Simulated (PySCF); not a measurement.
**From one method to the next for F2STc**

Starting from one script, swap the method and compare what comes out for F2STc.

Program: PySCF 2.14.0. Level of theory: each script names its method and basis. These are calculated values, not measurements.

5 further runs of the same task are left out: 5 that didn't finish.

## (1) Starting geometry

F2STc: 4 atoms, charge 0, spin multiplicity 2.

Bond lengths: Tc1–S2 2.048 Å, Tc1–F3 1.834 Å, Tc1–F4 1.834 Å. Angles: S2–Tc1–F3 117.4°, S2–Tc1–F4 117.4°, F3–Tc1–F4 125.1°.

As a file:

```xyz
4
F2STc
Tc    0.0994    0.1721    0.0000
S    -0.9247   -1.6015    0.0000
F     1.9316    0.0900    0.0000
F    -0.8878    1.7178    0.0000
```

## (2) The run that the others are compared with

Contents of input.py:

```python
from pyscf import gto, scf, mp

mol = gto.M(
    atom='Tc 0.0994 0.1721 0; S -0.9247 -1.6015 0; F 1.9316 0.09 0; F -0.8878 1.7178 0',
    basis='lanl2dz',
    ecp={'Tc': 'lanl2dz', 'S': 'lanl2dz'},
    charge=0,
    spin=1,
    verbose=4,
)
mf = scf.UHF(mol)
mf.kernel()
mp.MP2(mf, frozen=2).kernel()
mf.dip_moment()
print('orbital energies (hartree):', [e[max(0, n-3):n+3].round(4) for e, n in zip(mf.mo_energy, mol.nelec)])
```

Command:

```
$ python input.py
```

The log of the run:

```text
PySCF version 2.14.0

[INPUT] verbose = 4
[INPUT] num. atoms = 4
[INPUT] num. electrons = 39
[INPUT] charge = 0
[INPUT] spin (= nelec alpha-beta = 2S) = 1
[INPUT] symmetry False subgroup None
[INPUT] Mole.unit = angstrom
[INPUT] Symbol           X                Y                Z      unit          X                Y                Z       unit  Magmom
[INPUT]  1 Tc     0.099400000000   0.172100000000   0.000000000000 AA    0.187838776782   0.325221866038   0.000000000000 Bohr   0.0
[INPUT]  2 S     -0.924700000000  -1.601500000000   0.000000000000 AA   -1.747429747385  -3.026396388491   0.000000000000 Bohr   0.0
[INPUT]  3 F      1.931600000000   0.090000000000   0.000000000000 AA    3.650194982210   0.170075351211   0.000000000000 Bohr   0.0
[INPUT]  4 F     -0.887800000000   1.717800000000   0.000000000000 AA   -1.677698853389   3.246171536778   0.000000000000 Bohr   0.0

nuclear repulsion = 131.540292281002
number of shells = 21
number of NR pGTOs = 105
number of NR cGTOs = 48
basis = lanl2dz
ecp = {'Tc': 'lanl2dz', 'S': 'lanl2dz'}

******** <class 'pyscf.scf.uhf.UHF'> ********
method = UHF
initial guess = minao
damping factor = 0
level_shift factor = 0
DIIS = <class 'pyscf.scf.diis.CDIIS'>
diis_start_cycle = 1
diis_space = 8
diis_damp = 0
SCF conv_tol = 1e-09
SCF conv_tol_grad = None
SCF max_cycles = 50
direct_scf = True
direct_scf_tol = 1e-13
number electrons alpha = 20  beta = 19
Set gradient conv threshold to 3.16228e-05
init E= -284.494696441254
[... the frontier-level lines of each cycle are left out ...]

cycle= 1 E= -283.661981465706  delta_E= 0.833  |g|= 1.82  |ddm|= 4.47

cycle= 2 E= -279.936156920617  delta_E= 3.73  |g|= 2.42  |ddm|= 5.07
cycle= 3 E= -287.640185083478  delta_E= -7.7  |g|= 0.696  |ddm|= 3.35
cycle= 4 E= -288.029634435699  delta_E= -0.389  |g|= 0.212  |ddm|= 0.917
cycle= 5 E= -288.050871682553  delta_E= -0.0212  |g|= 0.0658  |ddm|= 0.193
cycle= 6 E= -288.055390901666  delta_E= -0.00452  |g|= 0.03  |ddm|= 0.0927
cycle= 7 E= -288.057888037393  delta_E= -0.0025  |g|= 0.0149  |ddm|= 0.0913
cycle= 8 E= -288.058952304114  delta_E= -0.00106  |g|= 0.0114  |ddm|= 0.0721
cycle= 9 E= -288.059465775198  delta_E= -0.000513  |g|= 0.00755  |ddm|= 0.0503
cycle= 10 E= -288.059874427659  delta_E= -0.000409  |g|= 0.00401  |ddm|= 0.0594
[... 16 lines of further cycles left out ...]
cycle= 27 E= -288.060069578661  delta_E= -5.33e-08  |g|= 7.07e-05  |ddm|= 0.000486
cycle= 28 E= -288.060069599362  delta_E= -2.07e-08  |g|= 6.13e-05  |ddm|= 0.000508
cycle= 29 E= -288.060069606462  delta_E= -7.1e-09  |g|= 5.18e-05  |ddm|= 0.000632
cycle= 30 E= -288.060069613035  delta_E= -6.57e-09  |g|= 4.19e-05  |ddm|= 0.0006
cycle= 31 E= -288.060069626374  delta_E= -1.33e-08  |g|= 3.42e-05  |ddm|= 0.000813
cycle= 32 E= -288.060069635052  delta_E= -8.68e-09  |g|= 2.92e-05  |ddm|= 0.00023
cycle= 33 E= -288.060069646506  delta_E= -1.15e-08  |g|= 2.59e-05  |ddm|= 0.000369
cycle= 34 E= -288.060069653827  delta_E= -7.32e-09  |g|= 2.41e-05  |ddm|= 0.000224
cycle= 35 E= -288.060069657646  delta_E= -3.82e-09  |g|= 2.37e-05  |ddm|= 0.000121
cycle= 36 E= -288.060069658626  delta_E= -9.8e-10  |g|= 2.38e-05  |ddm|= 3.21e-05
Extra cycle  E= -288.060069660883  delta_E= -2.26e-09  |g|= 2.43e-05  |ddm|= 6.52e-05
converged SCF energy = -288.060069660883  <S^2> = 0.87835517  2S+1 = 2.1244813

******** <class 'pyscf.mp.ump2.UMP2'> ********
nocc = (np.int64(18), np.int64(17)), nmo = (46, 46)
frozen orbitals 2
E(UMP2) = -288.570225013924  E_corr = -0.5101553530411
E(SCS-UMP2) = -288.539574266332  E_corr = -0.479504605449361
E_corr(same-spin) = -0.153094405615337
E_corr(oppo-spin) = -0.357060947425763
Dipole moment(X, Y, Z, Debye): -0.36798, -0.63675,  0.00000
orbital energies (hartree): [array([-0.4759, -0.4482, -0.4179, -0.0397, -0.037 , -0.0358]), array([-0.4564, -0.4447, -0.4409, -0.028 , -0.021 ,  0.0012])]
```

Run time: 2.1 s. Hardware: 1 thread, shared host.

It gives: E(SCF) = -288.060070 Eh, E(MP2) − E(SCF) = -0.51016 Eh, ⟨S²⟩ = 0.878, μ = 0.74 D (of the SCF density).

No search for the lowest state was made; open d or f shells can end in a higher solution.

(Continued in part 2 of 3.)
